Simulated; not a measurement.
# H₂ on a two-dimensional sheet of GaP of the honeycomb type: a line through a two-coordinate scan, part 2 of 3

Aim: follow the energy of H₂ on a two-dimensional sheet of GaP of the honeycomb type (8 atoms of substrate and one adsorbate in a 2 × 2 cell) along one coordinate, distance H9-H10, with the other held at height of the H2 axis above the plane of Ga1 = 1.73 Å.

DFT PBE+D3(BJ), scalar-relativistic, plane waves, PAW.

**4. Point (1.181 Å, 1.73 Å)**

Input file input.yaml:

```yaml
crystal:
  lattice:
    - [7.7624158695, 0.0, 0.0]
    - [-3.8812079347, 6.7224493377, 0.0]
    - [0.0, 0.0, 18.3968054313]
  atoms:
    - { symbol: Ga, position: [0.1666666667, 0.3333333333, 0.2389983113] }
    - { symbol: Ga, position: [0.1666666667, 0.8333333333, 0.2389983113] }
    - { symbol: Ga, position: [0.6666666667, 0.3333333333, 0.2389983113] }
    - { symbol: Ga, position: [0.6666666667, 0.8333333333, 0.2389983113] }
    - { symbol: P, position: [0.3333333333, 0.1666666667, 0.2174290539] }
    - { symbol: P, position: [0.3333333333, 0.6666666667, 0.2174290539] }
    - { symbol: P, position: [0.8333333333, 0.1666666667, 0.2174290539] }
    - { symbol: P, position: [0.8333333333, 0.6666666667, 0.2174290539] }
    - { symbol: H, position: [0.4560799963, 0.5439200037, 0.3330363771] }
    - { symbol: H, position: [0.5439200037, 0.4560799963, 0.3330363771] }
basis:
  ecutwfc: 420
kpoints:
  mp_grid: { grid: [6, 6, 1] }
hamiltonian:
  xc: pbe
  pseudopotentials: { kind: paw, paw: { folder: soft_1 } }
  dispersion: d3bj
scf:
  occupations: { method: gaussian, width: 0.05 }
output:
  forces: true
  eigenvalues: true
efield:
  axis: 3
  dipole_correction: true
  ramp_width: 0.04
```

Started as:

```sh
$ dft run input.yaml --threads 1 --pin off --max-ram 3072MiB --backend cpu --events-out ev --progress --plain --runs-dir out
```

Log (excerpt; [...] marks lines left out):

```text
[...]
SCF converged after 10 iterations
Free energy (F): -18186.105340 eV
[...]
E sigma→0 (E₀):  -18186.105340 eV
Fermi energy:    -2.473886 eV
Dipole field:    D = 0.033331 V/Å  (p = 0.176829 e·Å, saw-weighted, corrected)
Work function:   Φ+ = 4.2943 eV   Φ− = 4.9074 eV
Levels:          The Fermi level and band energies are counted from a zero that moves with the ramp; work functions are not
[...]
  atom   2  Ga    -0.15802492     0.09123573    -0.06374712
  atom   3  Ga    -0.03050575     0.01761250     0.05861329
  atom   4  Ga     0.12012232     0.05940911    -0.02589586
  atom   5  P      0.00804423    -0.18321131    -0.14800873
  atom   6  P      0.03125887    -0.01804732     0.03277090
  atom   7  P     -0.01226541     0.00708144    -0.01169755
  atom   8  P      0.16268777     0.08463914    -0.14800873
[...]
--- Band table (eV; the first three rows and the last of 13) ---
[...]
```

Run time: 58 s. Hardware: 1 thread of Arm Neoverse V2, shared host; peak memory 0.98 GiB.

Read from this run: gap on the mesh 1.85 eV; ionisation potential 5.22 eV (top face), 5.83 eV (bottom face); electron affinity 3.37 eV (top face), 3.98 eV (bottom face); dipole along +c 0.177 e·Å per cell.

**5. The run at (1.495 Å, 1.73 Å)**

Changes to input.yaml since step 4:

```diff
@@ -14,4 +14,4 @@
     - { symbol: P, position: [0.8333333333, 0.6666666667, 0.2174290539] }
-    - { symbol: H, position: [0.4560799963, 0.5439200037, 0.3330363771] }
-    - { symbol: H, position: [0.5439200037, 0.4560799963, 0.3330363771] }
+    - { symbol: H, position: [0.4444027048, 0.5555972952, 0.3330363771] }
+    - { symbol: H, position: [0.5555972952, 0.4444027048, 0.3330363771] }
 basis:
```

Started as:

```sh
$ dft run input.yaml --threads 1 --pin off --max-ram 3072MiB --backend cpu --events-out ev --progress --plain --runs-dir out
```

Log:

```text
Warning: RAYON_NUM_THREADS=1 ignored (pool sized by the plan → 1); use --threads N
Engine: dft, aarch64-unknown-linux-gnu
Pseudopotentials: kind: paw
Pseudopotential: Ga, paw, valence charge 13, recommended cutoff 420 eV (normal), <dir>
Pseudopotential: P, paw, valence charge 5, recommended cutoff 420 eV (normal), <dir>
Pseudopotential: H, paw, valence charge 1, recommended cutoff 420 eV (normal), <dir>
Functional definition: PBE
  parameter kappa = 0.804
  parameter beta = 0.06672455060314922
  exchange = pbe_x(kappa = kappa, mu = beta*pi^2/3)
  correlation = pbe_c(beta = beta)
Crystal: 10 atoms, lattice volume = 959.990 Å³
Basis set: ecut = 420 eV, 18751 PW (Γ), exchange–correlation on 108×108×250 points (8 copies of the dense FFT grid, shifted against one another)
Bands: 47, of which v1, the nominal top of the filled ones, is band 37 counted from 1 (36 counted from 0)
Symmetry: 2 space group operations
Space group: Cm (ITA 8), of the structure as read, at distance tolerance 9.9e-5 Å
k-points: 13 of 36 (time reversal used)
Non-local potential: Ga, projectors of the file, l = 0: 2, l = 1: 2, l = 2: 3, l = 3: 1
Non-local potential: P, projectors of the file, l = 0: 2, l = 1: 2, l = 2: 1
Non-local potential: H, projectors of the file, l = 0: 2, l = 1: 1
PAW form: soft (Blöchl's): semilocal exchange-correlation on the pseudo side does not see the compensation charge
PAW one-centre angular grid: Ga, 590 points (default); XC on 64 Gauss nodes
PAW one-centre angular grid: P, 110 points (default); XC on 64 Gauss nodes
PAW one-centre angular grid: H, 110 points (default); XC on 64 Gauss nodes
Initial wavefunctions: pseudopotential atomic-orbital guess
Functional: x = pbe(κ = 0.804, μ = 0.2195149727645171), c = pbe(β = 0.06672455060314922)
SCF iter   1: F=—  HF=-18186.817098 eV  |F-HF|=—  |Δ(HF+E_count)|=         —  Δρ=2.10e-2  dr2=6.54e0  ethr=3.10e-3  p=0.000 e·Å  D=9.44e-7 V/Å  ΔV_dip=-0.00 eV  dr2_dipole=7.36e-2  V_vac-E_F(+/−)=6.12/6.12 eV  ⟨swp⟩=10.5  Hψ=3327  notcnv=0  defer=4
efield: sawtooth ramp at fractional position 0.7552 (placed from the atoms, in the widest stretch of the axis that holds none; the zero of the levels goes with the place), width 0.0400; the density the first Hamiltonian is built on has a dipole p = 0.000 e·Å; the dipole correction subtracts the counter field D = 9.44e-7 V/Å, which shifts the + side's vacuum level by -0.00 eV against the − side's; the planar-averaged density in the ramp window peaks in size at 2.8e-6 e/Å³
preconditioner: auto → Resta (q_TF=auto, 1.780 Å⁻¹)  ε∞=1.6  [insulator: Δε(μ)=1.881 eV  Ē_g=12.902 eV  σ=0.050 eV  W_gap=1.00  n_scr=94 (ndim 8)  ℏωp=10.3 eV  f_vac=0.708  D(μ)=0.00/eV (n_scr^D=0)  ε∞_Penn≈1.6  vacuum switching on, ρ_ref=1.2e-2 e/Å³]
SCF iter   2: F=—  HF=-18185.262847 eV  |F-HF|=—  |Δ(HF+E_count)|=    1.55e0  Δρ=1.02e-2  dr2=1.23e0  ethr=3.10e-3  p=0.287 e·Å  D=5.41e-2 V/Å  ΔV_dip=-1.00 eV  dr2_dipole=1.13e-1  V_vac-E_F(+/−)=4.82/5.82 eV  ⟨swp⟩=3.0  Hψ=1327  notcnv=0  defer=42
SCF iter   3: F=—  HF=-18185.122223 eV  |F-HF|=—  |Δ(HF+E_count)|=   1.41e-1  Δρ=5.08e-3  dr2=4.56e-1  ethr=1.67e-3  p=-0.052 e·Å  D=-9.85e-3 V/Å  ΔV_dip=0.18 eV  dr2_dipole=5.38e-2  V_vac-E_F(+/−)=5.11/4.92 eV  ⟨swp⟩=4.5  Hψ=1306  notcnv=0  defer=42
SCF iter   4: F=—  HF=-18185.048083 eV  |F-HF|=—  |Δ(HF+E_count)|=   7.41e-2  Δρ=1.72e-3  dr2=2.89e-2  ethr=6.16e-4  p=0.118 e·Å  D=2.23e-2 V/Å  ΔV_dip=-0.41 eV  dr2_dipole=1.15e-3  V_vac-E_F(+/−)=4.70/5.11 eV  ⟨swp⟩=3.0  Hψ=994  notcnv=0  defer=42
SCF iter   5: F=—  HF=-18185.048862 eV  |F-HF|=—  |Δ(HF+E_count)|=   7.79e-4  Δρ=6.19e-4  dr2=4.67e-3  ethr=3.90e-5  p=0.098 e·Å  D=1.85e-2 V/Å  ΔV_dip=-0.34 eV  dr2_dipole=5.07e-5  V_vac-E_F(+/−)=4.66/5.00 eV  ⟨swp⟩=2.8  Hψ=1120  notcnv=0  defer=42
SCF iter   6: F=—  HF=-18185.048389 eV  |F-HF|=—  |Δ(HF+E_count)|=   4.73e-4  Δρ=1.94e-4  dr2=4.30e-4  ethr=6.31e-6  p=0.104 e·Å  D=1.96e-2 V/Å  ΔV_dip=-0.36 eV  dr2_dipole=2.53e-6  V_vac-E_F(+/−)=4.65/5.01 eV  ⟨swp⟩=2.0  Hψ=973  notcnv=0  defer=42
SCF iter   7: F=—  HF=-18185.048469 eV  |F-HF|=—  |Δ(HF+E_count)|=   8.06e-5  Δρ=8.08e-5  dr2=8.11e-5  ethr=5.81e-7  p=0.103 e·Å  D=1.95e-2 V/Å  ΔV_dip=-0.36 eV  dr2_dipole=1.83e-7  V_vac-E_F(+/−)=4.65/5.01 eV  ⟨swp⟩=2.2  Hψ=823  notcnv=0  defer=42
SCF iter   8: F=—  HF=-18185.048427 eV  |F-HF|=—  |Δ(HF+E_count)|=   4.20e-5  Δρ=2.54e-5  dr2=6.07e-6  ethr=1.10e-7  p=0.103 e·Å  D=1.95e-2 V/Å  ΔV_dip=-0.36 eV  dr2_dipole=1.27e-7  V_vac-E_F(+/−)=4.65/5.01 eV  ⟨swp⟩=3.0  Hψ=1092  notcnv=0  defer=42
SCF iter   9: F=—  HF=-18185.048435 eV  |F-HF|=—  |Δ(HF+E_count)|=   7.23e-6  Δρ=8.48e-6  dr2=7.03e-7  ethr=8.21e-9  p=0.104 e·Å  D=1.95e-2 V/Å  ΔV_dip=-0.36 eV  dr2_dipole=7.63e-10  V_vac-E_F(+/−)=4.65/5.01 eV  ⟨swp⟩=2.1  Hψ=1026  notcnv=0  defer=42
SCF iter  10: F=—  HF=-18185.048435 eV  |F-HF|=—  |Δ(HF+E_count)|=   7.82e-7  Δρ=4.38e-6  dr2=1.71e-7  ethr=1.35e-10  p=0.104 e·Å  D=1.95e-2 V/Å  ΔV_dip=-0.36 eV  dr2_dipole=2.71e-9  V_vac-E_F(+/−)=4.65/5.01 eV  ⟨swp⟩=18.6  Hψ=3839  notcnv=0
SCF iter  11: F=-18185.048435 eV  HF=-18185.048435 eV  |F-HF|=6.80e-10  |Δ(HF+E_count)|=   8.05e-8  Δρ=5.65e-7  dr2=4.76e-9  ethr=1.35e-10  p=0.104 e·Å  D=1.95e-2 V/Å  ΔV_dip=-0.36 eV  dr2_dipole=3.10e-10  V_vac-E_F(+/−)=4.65/5.01 eV  ⟨swp⟩=5.5  Hψ=2333  notcnv=0
SCF 1 converged in 11 iterations: F = -18185.048435 eV  dr2 = 4.76e-9
SCF converged after 11 iterations
Free energy (F): -18185.048435 eV
Harris-Foulkes:  -18185.048435 eV  (|F-HF|=6.80e-10)
Internal energy: -18185.048435 eV  (E = F + TS)
E sigma→0 (E₀):  -18185.048435 eV
Fermi energy:    -2.689252 eV
Dipole field:    D = 0.019527 V/Å  (p = 0.103594 e·Å, saw-weighted, corrected)
Work function:   Φ+ = 4.6488 eV   Φ− = 5.0079 eV
Levels:          The Fermi level and band energies are counted from a zero that moves with the ramp; work functions are not
--- Per-component energies (eV) ---
  E_band       = -974.905649
  E_kinetic    = 736.140250
  E_local      = -29469.153230  (includes V_loc(G=0)·N_el)
  E_nonlocal   = -243.712297
  E_hartree    = 15066.525117
  E_xc         = -555.784032
  E_vxc        = -481.176984  (∫ρ·V_xc dr)
  E_paw        = -10194.711644  (= ΣΔE_a)
  E_vpaw       = -1651.104959  (= ΣTr[D̂ρ^β])
  E_aug_tail   = -0.002232  (compensation charges beyond the density's cutoff)
  E_efield     = 0.001011  (sawtooth field / dipole correction)
  E_vefield    = 1.052642  (∫n·V_field dr)
  E_ewald      = 6476.849632
  E_disp       = -1.201011  (pairwise vdW)
  E_smearing   = -0.000000  (= −TS)
  E_closure    = -0.000000  (closes the sum)
  Σ components = -18185.048435   (vs F -18185.048435, Δ=0.00e0)
--- Forces (eV/Å), atoms counted from 1 ---
  atom   1  Ga     0.08156455    -0.19588558     0.05177806
  atom   2  Ga    -0.28917917     0.16695767    -0.07564953
  atom   3  Ga    -0.20282591     0.11710159     0.34904127
  atom   4  Ga     0.21042417     0.02730582     0.05177806
  atom   5  P     -0.01236091    -0.26347600    -0.21324270
  atom   6  P      0.10730197    -0.06195082     0.13167043
  atom   7  P     -0.01482322     0.00855819    -0.02012799
  atom   8  P      0.22199645     0.14244286    -0.21324270
  atom   9  H      2.34307033    -1.35277228    -0.06556208
  atom  10  H     -2.44517219     1.41172082     0.00353335
  max |Σ_I F_I| component: 2.38e-5 eV/Å
--- Band table (eV; the first three rows and the last of 13) ---
  k-point 0: bands = ["-17.9510", "-17.9121", "-17.9047", "-17.8993", "-17.8348", "-17.8232", "-17.8221", "-17.8054", "-17.7918", "-17.7912", "-17.7755", "-17.7741", "-17.7568", "-17.7508", "-17.7390", "-17.7231", "-17.7177", "-17.7095", "-17.6633", "-17.6543", "-14.4913", "-12.8797", "-12.7234", "-12.6852", "-9.7522", "-9.6337", "-9.5916", "-6.8585", "-5.4543", "-5.3496", "-5.2965", "-4.7463", "-4.3537", "-3.8667", "-3.8664", "-3.8232", "-3.7290", "-1.8340", "-1.6564", "-1.4013", "-1.3208", "-0.8884", "-0.7596", "-0.3074", "0.2642", "1.1726", "1.4312"]
  k-point 1: bands = ["-17.9473", "-17.9115", "-17.9020", "-17.8965", "-17.8360", "-17.8267", "-17.8207", "-17.8043", "-17.7921", "-17.7904", "-17.7761", "-17.7739", "-17.7577", "-17.7513", "-17.7397", "-17.7244", "-17.7185", "-17.7112", "-17.6644", "-17.6550", "-14.4201", "-13.0139", "-12.7908", "-12.7301", "-9.6056", "-9.4993", "-9.3019", "-6.8801", "-5.7069", "-5.6612", "-5.2974", "-4.8149", "-4.5246", "-4.3307", "-4.0028", "-3.9159", "-3.6721", "-1.7575", "-1.2333", "-1.1416", "-1.0388", "-0.5605", "-0.3875", "-0.0983", "0.3253", "1.2259", "1.4084"]
  k-point 2: bands = ["-17.9386", "-17.9121", "-17.8946", "-17.8908", "-17.8381", "-17.8328", "-17.8205", "-17.8014", "-17.7939", "-17.7872", "-17.7779", "-17.7728", "-17.7600", "-17.7533", "-17.7395", "-17.7277", "-17.7197", "-17.7153", "-17.6667", "-17.6563", "-14.2102", "-13.4253", "-12.8471", "-12.7674", "-9.3351", "-9.2640", "-8.4601", "-7.0250", "-6.2579", "-6.1674", "-5.7179", "-5.1084", "-4.8752", "-4.4083", "-4.2388", "-4.0692", "-3.5399", "-1.6529", "-0.9383", "-0.8713", "-0.5196", "-0.0000", "0.4226", "0.7074", "0.7831", "1.3590", "1.7568"]
  k-point 12: bands = ["-17.9408", "-17.9011", "-17.8929", "-17.8900", "-17.8398", "-17.8283", "-17.8188", "-17.8092", "-17.7953", "-17.7888", "-17.7771", "-17.7665", "-17.7606", "-17.7564", "-17.7414", "-17.7311", "-17.7260", "-17.7119", "-17.6657", "-17.6576", "-13.9301", "-13.7980", "-12.8939", "-12.7530", "-9.1686", "-9.1546", "-7.5707", "-7.2396", "-6.9325", "-6.4635", "-6.0267", "-5.1709", "-4.7947", "-4.6581", "-4.2987", "-3.8484", "-3.4935", "-1.9073", "-0.8625", "-0.6807", "-0.6338", "0.2680", "0.8755", "1.2582", "1.8457", "1.8750", "2.0434"]
```

Run time: 63 s. Hardware: 1 thread of Arm Neoverse V2, shared host; peak memory 0.98 GiB.

From the log: gap on the mesh 1.56 eV; ionisation potential 5.43 eV (top face), 5.79 eV (bottom face); electron affinity 3.87 eV (top face), 4.23 eV (bottom face); dipole along +c 0.104 e·Å per cell.

(Continued in part 3 of 3.)
